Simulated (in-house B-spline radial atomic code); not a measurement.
**Pr⁴⁸⁺: excited configurations in jj coupling**

Wanted: excitation energies of Pr⁴⁸⁺ as differences of total energies (ΔSCF).

Program: in-house B-spline radial atomic code version 1. Level of theory: Dirac-Hartree-Fock, average of configuration, Fermi nucleus, basis-set limit. These are calculated values, not measurements, unless marked.

**1. What is computed**

- element: praseodymium (Z = 59)
- charge: +48
- electrons: 11
- configuration: 1s2 2s2 2p6 3s1
- Hamiltonian: Dirac-Coulomb
- nucleus: Fermi, rms radius 4.892 fm

Input settings:

```ini
Z = 59
electrons = 11.0
configuration = 1s2 2s2 2p6 3s1
hamiltonian = dirac
method = hf
spin_polarised = False
nucleus = fermi
rms_radius = 4.8919
mass_number = 141
atomic_mass = 140.907659604
speed_of_light = 137.035999084
```

This reference run was done before. Its total energy is -6893.543736 hartree, and its levels are (the highest eight at most):

```tsv
orbital	occupation	energy (eV)	<r> (bohr)
1s1/2	2	-45673.5	0.02407
2s1/2	2	-10118.9	0.1006
2p1/2	2	-9766.97	0.08441
2p3/2	4	-9264.37	0.09034
3s1/2	1	-4135.12	0.2420
```

**2. Run with 1s2 2s2 2p-1 2p+4 3s1 4p-1**

In configurations, a minus sign after the shell means j = l − 1/2 and a plus sign j = l + 1/2; the count of electrons follows.

The settings differ from step 1 so:

```diff
@@ -2,3 +2,3 @@
 electrons = 11.0
-configuration = 1s2 2s2 2p6 3s1
+configuration = 1s2 2s2 2p-1 2p+4 3s1 4p-1
 hamiltonian = dirac
```

Main fields of the result record, rounded:

```text
status: converged
iterations: 13
energy [hartree]: {"total": -6616.22905349, "kinetic": 7212.99330506, "nuclear": -14321.2182868, "coulomb": 581.890602183, "exact_exchange": -89.8946739253}
breit [hartree]: {"gaunt": 6.214429, "retardation": -0.5393837, "frequency_dependence": -0.08523839}
qed [hartree]: {"self_energy": 5.937456, "uehling": -0.8942192, "wichmann_kroll": 0.02462909}
recoil [hartree]: 0.02051327
total_with_corrections [hartree]: -6605.5508675
orbitals [hartree, bohr; first row names the columns]:
  - ["name", "occ", "eps", "<r>"]
  - ["1s1/2", 2.0, -1688.9402, 0.024048]
  - ["2s1/2", 2.0, -377.56267, 0.10005]
  - ["2p1/2", 1.0, -362.46019, 0.08562]
  - ["2p3/2", 4.0, -347.2158, 0.08965]
  - ["3s1/2", 1.0, -154.28133, 0.23964]
  - ["4p1/2", 1.0, -85.622656, 0.42896]
sum_r [bohr^k]: {"-1": 242.7397, "1": 1.361018, "2": 0.3490695}
energy_minus_base [hartree]: 277.314682
energy_minus_base_with_corrections [hartree]: 276.708059
```

Run time: 0.43 s. Hardware: 1 thread, shared host.

energy_minus_base is the energy less that of the reference run.

**3. Run with 1s2 2s2 2p6 6s1**

The settings differ from step 2 so:

```diff
@@ -2,3 +2,3 @@
 electrons = 11.0
-configuration = 1s2 2s2 2p-1 2p+4 3s1 4p-1
+configuration = 1s2 2s2 2p6 6s1
 hamiltonian = dirac
```

Result record:

```text
status: converged
iterations: 7
energy [hartree]: {"total": -6777.18109547, "kinetic": 7399.73029462, "nuclear": -14702.9981715, "coulomb": 629.619026099, "exact_exchange": -103.532244693}
breit [hartree]: {"gaunt": 6.798538, "retardation": -0.5950333, "frequency_dependence": -0.08651839}
qed [hartree]: {"self_energy": 5.84738, "uehling": -0.8831657, "wichmann_kroll": 0.02433971}
recoil [hartree]: 0.02026975
total_with_corrections [hartree]: -6766.05528597
orbitals [hartree, bohr; first row names the columns]:
  - ["name", "occ", "eps", "<r>"]
  - ["1s1/2", 2.0, -1682.4796, 0.024065]
  - ["2s1/2", 2.0, -375.09793, 0.1005]
  - ["2p1/2", 2.0, -362.40088, 0.084324]
  - ["2p3/2", 4.0, -343.88512, 0.090235]
  - ["6s1/2", 1.0, -35.596953, 1.0319]
sum_r [bohr^k]: {"-1": 249.2105, "1": 1.810606, "2": 1.27283}
energy_minus_base [hartree]: 116.36264
energy_minus_base_with_corrections [hartree]: 116.20364
```

It took 0.23 s on 1 thread, shared host.

**4. Configuration 1s2 2s1 2p6 3s1 5d-1**

The settings differ from step 3 so:

```diff
@@ -2,3 +2,3 @@
 electrons = 11.0
-configuration = 1s2 2s2 2p6 6s1
+configuration = 1s2 2s1 2p6 3s1 5d-1
 hamiltonian = dirac
```

Result record:

```text
status: converged
iterations: 14
energy [hartree]: {"total": -6571.27010622, "kinetic": 7159.01549836, "nuclear": -14223.9380194, "coulomb": 582.713135764, "exact_exchange": -89.0607209782}
breit [hartree]: {"gaunt": 6.477989, "retardation": -0.5818602, "frequency_dependence": -0.0894417}
qed [hartree]: {"self_energy": 5.591835, "uehling": -0.8464663, "wichmann_kroll": 0.02334202}
recoil [hartree]: 0.01930391
total_with_corrections [hartree]: -6560.6754045
orbitals [hartree, bohr; first row names the columns]:
  - ["name", "occ", "eps", "<r>"]
  - ["1s1/2", 2.0, -1688.0185, 0.024067]
  - ["2s1/2", 1.0, -358.34794, 0.094651]
  - ["2p1/2", 2.0, -365.57435, 0.083906]
  - ["2p3/2", 4.0, -346.81593, 0.089787]
  - ["3s1/2", 1.0, -175.52279, 0.2449]
  - ["5d3/2", 1.0, -49.297585, 0.68345]
sum_r [bohr^k]: {"-1": 241.0905, "1": 1.598098, "2": 0.6656823}
energy_minus_base [hartree]: 322.273629
energy_minus_base_with_corrections [hartree]: 321.583522
```

Wall time 0.6 s (1 thread, shared host).

**5. 1s2 2s2 2p-1 2p+4 3s1 6p+1**

The settings differ from step 4 so:

```diff
@@ -2,3 +2,3 @@
 electrons = 11.0
-configuration = 1s2 2s1 2p6 3s1 5d-1
+configuration = 1s2 2s2 2p-1 2p+4 3s1 6p+1
 hamiltonian = dirac
```

Result record:

```text
status: converged
iterations: 7
energy [hartree]: {"total": -6569.43456051, "kinetic": 7160.60813944, "nuclear": -14205.734538, "coulomb": 565.42422494, "exact_exchange": -89.7323868505}
breit [hartree]: {"gaunt": 6.155723, "retardation": -0.5318876, "frequency_dependence": -0.08630207}
qed [hartree]: {"self_energy": 5.938996, "uehling": -0.8940704, "wichmann_kroll": 0.02462372}
recoil [hartree]: 0.02046511
total_with_corrections [hartree]: -6558.80701322
orbitals [hartree, bohr; first row names the columns]:
  - ["name", "occ", "eps", "<r>"]
  - ["1s1/2", 2.0, -1690.8179, 0.024047]
  - ["2s1/2", 2.0, -379.155, 0.10001]
  - ["2p1/2", 1.0, -368.15461, 0.08371]
  - ["2p3/2", 4.0, -348.85499, 0.089607]
  - ["3s1/2", 1.0, -155.56383, 0.2393]
  - ["6p3/2", 1.0, -34.658555, 1.0397]
sum_r [bohr^k]: {"-1": 240.7824, "1": 1.969293, "2": 1.35071}
energy_minus_base [hartree]: 324.109175
energy_minus_base_with_corrections [hartree]: 323.451913
```

It took 0.28 s on 1 thread, shared host.

**6. 1s2 2s2 2p-2 2p+3 3s1 6d+1**

The settings differ from step 5 so:

```diff
@@ -2,3 +2,3 @@
 electrons = 11.0
-configuration = 1s2 2s2 2p-1 2p+4 3s1 6p+1
+configuration = 1s2 2s2 2p-2 2p+3 3s1 6d+1
 hamiltonian = dirac
```

Result record:

```text
status: converged
iterations: 7
energy [hartree]: {"total": -6587.17677784, "kinetic": 7219.52085155, "nuclear": -14286.7913115, "coulomb": 570.535682088, "exact_exchange": -90.4420000246}
breit [hartree]: {"gaunt": 6.373222, "retardation": -0.5292466, "frequency_dependence": -0.06462965}
qed [hartree]: {"self_energy": 5.908725, "uehling": -0.8961179, "wichmann_kroll": 0.02468651}
recoil [hartree]: 0.02034666
total_with_corrections [hartree]: -6576.33979187
orbitals [hartree, bohr; first row names the columns]:
  - ["name", "occ", "eps", "<r>"]
  - ["1s1/2", 2.0, -1689.7451, 0.024051]
  - ["2s1/2", 2.0, -378.84259, 0.10005]
  - ["2p1/2", 2.0, -367.26441, 0.083808]
  - ["2p3/2", 3.0, -348.64872, 0.089659]
  - ["3s1/2", 1.0, -155.47617, 0.23939]
  - ["6d5/2", 1.0, -33.956519, 1.0203]
sum_r [bohr^k]: {"-1": 242.1562, "1": 1.944542, "2": 1.312261}
energy_minus_base [hartree]: 306.366958
energy_minus_base_with_corrections [hartree]: 305.919134
```

Wall time 0.4 s (1 thread, shared host).

**7. The excitation energies**

| net move | configuration | energy above the reference (eV) | with Breit, QED, recoil (eV) | largest <r> (bohr) |
| --- | --- | --- | --- | --- |
| 3s → 6s | 1s2 2s2 2p6 6s1 | 3166.39 | 3162.06 | 1.03 |
| 2p1/2 → 4p1/2 | 1s2 2s2 2p-1 2p+4 3s1 4p-1 | 7546.12 | 7529.61 | 0.429 |
| 2p3/2 → 6d5/2 | 1s2 2s2 2p-2 2p+3 3s1 6d+1 | 8336.67 | 8324.48 | 1.02 |
| 2s → 5d3/2 | 1s2 2s1 2p6 3s1 5d-1 | 8769.51 | 8750.73 | 0.683 |
| 2p1/2 → 6p3/2 | 1s2 2s2 2p-1 2p+4 3s1 6p+1 | 8819.46 | 8801.57 | 1.04 |

**Reading.** The energies run from 3166.39 eV (3s → 6s) to 8819.46 eV (2p1/2 → 6p3/2). Koopmans' estimate of the ionisation threshold is 4135.12 eV; 4 configurations exceed it by over 2 % and could autoionise. Two partly filled shells share a symmetry and can mix in the average, which may lower the energy, for: 2p1/2 → 4p1/2; 2s → 5d3/2. These are averages over configurations, without correlation, not spectroscopic levels.
